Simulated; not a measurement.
# Ba: a trial structure relaxed, part 2 of 2

Where does Ba go from the start given, samarium (9R) type (R-3m, No. 166)?

DFT PBEsol, scalar-relativistic, plane waves, PAW. Earlier steps stand in the parts before.

## Step 4: Relaxation repeated from the new cell

Input file input.yaml:

```yaml
crystal:
  lattice:
    - [2.1780122447, 1.2574759557, 10.6537362293]
    - [-2.1780122447, 1.2574759557, 10.6537362293]
    - [0.0, -2.5149519115, 10.6537362293]
  atoms:
    - { symbol: Ba, position: [0.0, 0.0, 0.0] }
    - { symbol: Ba, position: [0.2218401856, 0.2218401856, 0.2218401856] }
    - { symbol: Ba, position: [0.7781598144, 0.7781598144, 0.7781598144] }
basis:
  ecutwfc: 420
kpoints:
  mp_grid: { grid: [12, 12, 12] }
hamiltonian:
  xc: pbesol
scf:
  occupations: { method: gaussian, width: 0.1 }
output:
  forces: true
  stress: true
  eigenvalues: true
relax:
  adjacent_minimum: "off"
  f_tol: 0.01
  max_steps: 80
  cell: { stress_tol: 0.05 }
```

Standard output:

```text
Warning: RAYON_NUM_THREADS=1 ignored (pool sized by the plan → 1); use --threads N
basis.fft_grid_basis auto: the FFT boxes are laid along the combinations [[1, 0, -1], [0, 1, -1], [0, 0, 1]] of the cell's own vectors, 4.356, 4.356 and 10.947 Å long. The dense box has 30×30×75 points. Along the cell's own vectors, as sized, it would have 75×75×75, 6.25 times as many. Of the 12 symmetry operations that the crystal satisfies within crystal.symmetry.tolerance (time reversal apart; of a slab, those that keep its plane) the dense box along the cell's own vectors carries 12, and the one as laid loses 8 of those. basis.fft_grid_basis: typed keeps the cell's own vectors: state it where this run's energies or levels are differenced outside the engine with another run's, or held beside a run that keeps those vectors.
Engine: dft, x86_64-unknown-linux-gnu
Pseudopotentials: kind: paw
Pseudopotential: Ba, paw, valence charge 10, recommended cutoff 420 eV (normal), Ba.paw
Functional definition: PBEsol
  exchange = pbesol_x
  correlation = pbesol_c
Crystal: 3 atoms, lattice volume = 175.071 Å³
Basis set: ecut = 420 eV, 3479 PW (Γ), FFT grids on a1−a3, a2−a3, a3, exchange–correlation on 60×60×150 points (8 copies of the dense FFT grid, shifted against one another)
Bands: 19, of which v1, the nominal top of the filled ones, is band 15 counted from 1 (14 counted from 0)
Symmetry: 12 space group operations
Space group: R-3m (ITA 166), of the structure as read, at distance tolerance 5.6e-5 Å
k-points: 189 of 1728
Non-local potential: Ba, projectors of the file, l = 0: 3, l = 1: 2, l = 2: 2, l = 3: 2
PAW form: soft (Blöchl's): semilocal exchange-correlation on the pseudo side does not see the compensation charge
PAW frozen core: Ba, regenerated for the run's functional, and the local potential with it (the file was generated under x = pbe(κ = 0.804, μ = 0.2195149727645171), c = pbe(β = 0.06672455060314922))
PAW one-centre angular grid: Ba, 194 points (default); XC on 64 Gauss nodes
Initial density: superposition of atomic densities (neutral atoms: chi_scale 0, normalization atom), corrected by the library's trained network
Initial wavefunctions: pseudopotential atomic-orbital guess
Functional: x = pbesol(κ = 0.804, μ = 0.12345679012345678), c = pbesol(β = 0.046)
SCF iter   1: F=—  HF=-17587.792626 eV  |F-HF|=—  |Δ(HF+E_count)|=         —  Δρ=1.81e-3  dr2=7.35e-3  ethr=1.77e-3  ⟨swp⟩=6.2  Hψ=19627  notcnv=0
preconditioner: auto → Kerker (q_TF=auto, 2.033 Å⁻¹)  [metal: Δε(μ)=0.001 eV  Ē_g=1.466 eV  σ=0.100 eV  W_gap=0.00  n_scr=30 (ndim 8)  ℏωp=6.9 eV  f_vac=0.000  D(μ)=4.87/eV (n_scr^D=36)]
SCF iter   2: F=—  HF=-17587.791888 eV  |F-HF|=—  |Δ(HF+E_count)|=   7.38e-4  Δρ=1.15e-3  dr2=3.48e-3  ethr=2.45e-5  ⟨swp⟩=2.6  Hψ=7636  notcnv=0
SCF iter   3: F=—  HF=-17587.791476 eV  |F-HF|=—  |Δ(HF+E_count)|=   4.12e-4  Δρ=2.03e-4  dr2=1.10e-4  ethr=1.16e-5  ⟨swp⟩=1.5  Hψ=3736  notcnv=0
SCF iter   4: F=—  HF=-17587.791471 eV  |F-HF|=—  |Δ(HF+E_count)|=   5.13e-6  Δρ=5.09e-5  dr2=4.79e-6  ethr=3.65e-7  ⟨swp⟩=2.9  Hψ=6105  notcnv=0
SCF iter   5: F=—  HF=-17587.791571 eV  |F-HF|=—  |Δ(HF+E_count)|=   9.95e-5  Δρ=1.13e-5  dr2=2.81e-7  ethr=1.60e-8  ⟨swp⟩=2.7  Hψ=6215  notcnv=0
SCF iter   6: F=-17587.791571 eV  HF=-17587.791571 eV  |F-HF|=6.11e-10  |Δ(HF+E_count)|=   8.41e-8  Δρ=1.65e-6  dr2=7.12e-9  ethr=3.33e-10  ⟨swp⟩=6.8  Hψ=18695  notcnv=0
SCF 1 converged in 6 iterations: F = -17587.791571 eV  dr2 = 7.12e-9
relax step   1: F+E_penalty+E_count = -17587.79157087 eV  Δ(F+E_penalty+E_count) = +0.000e0 eV  max|allowed force component| = 6.458e-4 eV/Å  Δτ_max = 0.0000 Å  P = -0.001 GPa  Ω = 175.071 Å³  (6 SCF iters, dr2 threshold 1.00e-7 eV, accepted)
Initial density: handed on by an earlier stage of this run
Initial wavefunctions: pseudopotential atomic-orbital guess (no wavefunctions were taken with the density)
iter 1 solved again at ethr=2.16e-8 eV; its pass at ethr=3.10e-3 eV (dr2=6.47e-6 eV) is discarded
SCF iter   1: F=—  HF=-17587.791472 eV  |F-HF|=—  |Δ(HF+E_count)|=         —  Δρ=1.61e-6  dr2=7.05e-9  ethr=2.16e-8  ⟨swp⟩=4.4  Hψ=32945  notcnv=0
preconditioner: auto → Kerker (q_TF=auto, 2.033 Å⁻¹)  [metal: Δε(μ)=0.001 eV  Ē_g=1.463 eV  σ=0.100 eV  W_gap=0.01  n_scr=30 (ndim 8)  ℏωp=6.9 eV  f_vac=0.000  D(μ)=4.93/eV (n_scr^D=36)]
SCF iter   2: F=—  HF=-17587.791571 eV  |F-HF|=—  |Δ(HF+E_count)|=   9.91e-5  Δρ=1.12e-6  dr2=3.39e-9  ethr=2.35e-11  ⟨swp⟩=2.6  Hψ=6874  notcnv=0
SCF iter   3: F=—  HF=-17587.791571 eV  |F-HF|=—  |Δ(HF+E_count)|=  8.59e-10  Δρ=2.51e-7  dr2=5.93e-11  ethr=1.13e-11  ⟨swp⟩=3.0  Hψ=6412  notcnv=0
SCF iter   4: F=-17587.791571 eV  HF=-17587.791571 eV  |F-HF|=3.64e-12  |Δ(HF+E_count)|=  3.64e-12  Δρ=1.34e-7  dr2=2.41e-11  ethr=1.00e-12  ⟨swp⟩=6.1  Hψ=18484  notcnv=0
SCF 2 converged in 4 iterations: F = -17587.791571 eV  dr2 = 2.41e-11
relax step   2: F+E_penalty+E_count = -17587.79157087 eV  Δ(F+E_penalty+E_count) = -1.244e-9 eV  max|allowed force component| = 6.316e-4 eV/Å  Δτ_max = 0.0000 Å  P = -0.001 GPa  Ω = 175.071 Å³  stress off target by 1.51e-3 GPa  SCF on the basis re-selected at this cell (its energy is not comparable with the rows above)  (4 SCF iters)
basis re-selected at this cell: Δ(F+E_penalty+E_count) = -1.244e-9 eV, ΔP = -0.000 GPa vs the last step (what re-selecting the basis moved, of the pressure what is left beyond the Pulay correction that the steps carried, after the strain that the cell walked since its last selection, with what the two solves' SCF thresholds leave and, on support functions, any second-order correction that the steps lacked; it is no measure of the basis error at this ecutwfc). This SCF's stress stands 1.51e-3 GPa from its target on what of the cell is left free (relax.cell.stress_tol is 5.00e-2 GPa) and its largest allowed force component is 6.32e-4 eV/Å (relax.f_tol is 1.00e-2 eV/Å): within both
SCF converged after 4 iterations
Free energy (F): -17587.791571 eV
Harris-Foulkes:  -17587.791571 eV  (|F-HF|=3.64e-12)
Internal energy: -17587.766930 eV  (E = F + TS)
E sigma→0 (E₀):  -17587.779251 eV
Entropy (-TS):   -0.024641 eV (-8.214 meV/atom)
Fermi energy:    6.351121 eV
--- Per-component energies (eV) ---
  E_band       = -235.982288
  E_kinetic    = 500.745442
  E_local      = -1077.193876  (includes V_loc(G=0)·N_el)
  E_nonlocal   = 175.729372
  E_hartree    = 338.253173
  E_xc         = -495.895951
  E_vxc        = -400.749818  (∫ρ·V_xc dr)
  E_paw        = -15421.579229  (= ΣΔE_a)
  E_vpaw       = -111.019717  (= ΣTr[D̂ρ^β])
  E_aug_tail   = -0.000006  (compensation charges beyond the density's cutoff)
  E_ewald      = -1608.280154
  E_core_change = 0.454299  (= ΣΔE_core)
  E_smearing   = -0.024641  (= −TS)
  E_closure    = -0.000000  (closes the sum)
  Σ components = -17587.791571   (vs F -17587.791571, Δ=0.00e0)
--- Forces (eV/Å), atoms counted from 1 ---
  atom   1  Ba    -0.00000000     0.00000000     0.00000000
  atom   2  Ba    -0.00000000    -0.00000000     0.00063163
  atom   3  Ba     0.00000000     0.00000000    -0.00063163
  max |Σ_I F_I| component: 2.89e-19 eV/Å
--- Stress (GPa, compression-positive) ---
       -0.001508       0.000000       0.000000
        0.000000      -0.001508      -0.000000
        0.000000      -0.000000      -0.000066
  P = ⅓ Tr σ = -0.0010 GPa (-0.010 kbar)
--- Band table (eV; the first three rows and the last of 189) ---
  k-point 0: bands = ["-22.3905", "-22.3513", "-22.3429", "-7.7296", "-7.7238", "-7.3347", "-7.3347", "-7.3286", "-7.3286", "-7.2718", "-7.2718", "-7.2690", "3.5152", "5.0158", "5.0204", "7.2708", "7.3340", "8.0797", "8.0797"]
  k-point 1: bands = ["-22.3872", "-22.3494", "-22.3407", "-7.7349", "-7.7077", "-7.3664", "-7.3515", "-7.3439", "-7.3364", "-7.3059", "-7.2765", "-7.2738", "3.6374", "5.0861", "5.1751", "7.1528", "7.2334", "7.9097", "7.9393"]
  k-point 2: bands = ["-22.3778", "-22.3442", "-22.3348", "-7.7305", "-7.6908", "-7.4474", "-7.4107", "-7.3941", "-7.3677", "-7.3583", "-7.2898", "-7.2880", "3.9809", "5.3214", "5.5261", "6.8990", "6.9942", "7.5260", "7.6674"]
  k-point 188: bands = ["-22.3793", "-22.3731", "-22.3323", "-7.8666", "-7.4363", "-7.4211", "-7.3511", "-7.3511", "-7.2968", "-7.2968", "-7.2872", "-7.2872", "4.0269", "4.0274", "5.3359", "7.6330", "7.6765", "7.6948", "8.0745"]
--- Relaxed structure (1 steps of the walk, 1 accepted, 1 SCFs on fresh bases) ---
  F+E_penalty+E_count = -17587.79157087 eV   max|allowed force component| = 6.316e-4 eV/Å   (the final SCF, on the basis selected at the relaxed cell)
  cell:  # Å, volume = 175.0706 Å³
    - [2.1780122446631824, 1.2574759557379234, 10.653736229301966]
    - [-2.1780122446631824, 1.2574759557379234, 10.653736229301966]
    - [0.0, -2.5149519115258467, 10.653736229296065]
  atoms:
    - { symbol: Ba, position: [0.0, 0.0, 0.0] }
    - { symbol: Ba, position: [0.22184018560000004, 0.22184018560000004, 0.22184018560000004] }
    - { symbol: Ba, position: [0.7781598144000004, 0.7781598144000004, 0.7781598144000004] }
```

Wall time 30 s (1 thread of an x86-64 CPU, shared host); peak memory 0.88 GiB.

Step by step:

| step | E - E(step 1) (eV/cell) | largest force component (eV/Å) | pressure (GPa) | volume (Å³) |
| --- | --- | --- | --- | --- |
| 1 | 0.0000 | 0.0006 | 0.00 | 175.07 |
| 2 | 0.0000 | 0.0006 | 0.00 | 175.07 |

Step 1 is the start. Step 2 repeats the geometry before it on a plane-wave basis chosen anew for that cell, so its energy need not be comparable with the rows above.

Lengths and angles in the start's conventional setting:

|  | before | after | change |
| --- | --- | --- | --- |
| a (Å) | 4.356 | 4.356 | 0.0 % |
| b (Å) | 4.356 | 4.356 | 0.0 % |
| c (Å) | 31.961 | 31.961 | 0.0 % |
| volume (Å³/atom) | 58.36 | 58.36 | 0.0 % |
| shortest distance (Å) | 4.332 | 4.332 | 0.0 % |
| space group (0.01 Å) | R-3m | R-3m | same |

Forces and stress were held to the start's 12 operations: a distortion of lower symmetry was not tested.

## Step 5: Results

This closing draws on all 2 parts. Changes of volume or cell count from the first structure of part 1.

```
           quantity                                                                        value
cell (conventional)  a = 4.356 Å, b = 4.356 Å, c = 31.961 Å, α = 90.00°, β = 90.00°, γ = 120.00°
        space group                                                               R-3m (No. 166)
             volume                                                                58.36 Å³/atom
    gap on the mesh                                                                 none (metal)
```

In words: The space group stayed R-3m, and from the first guess the volume went from 75.52 to 58.36 Å³/atom.
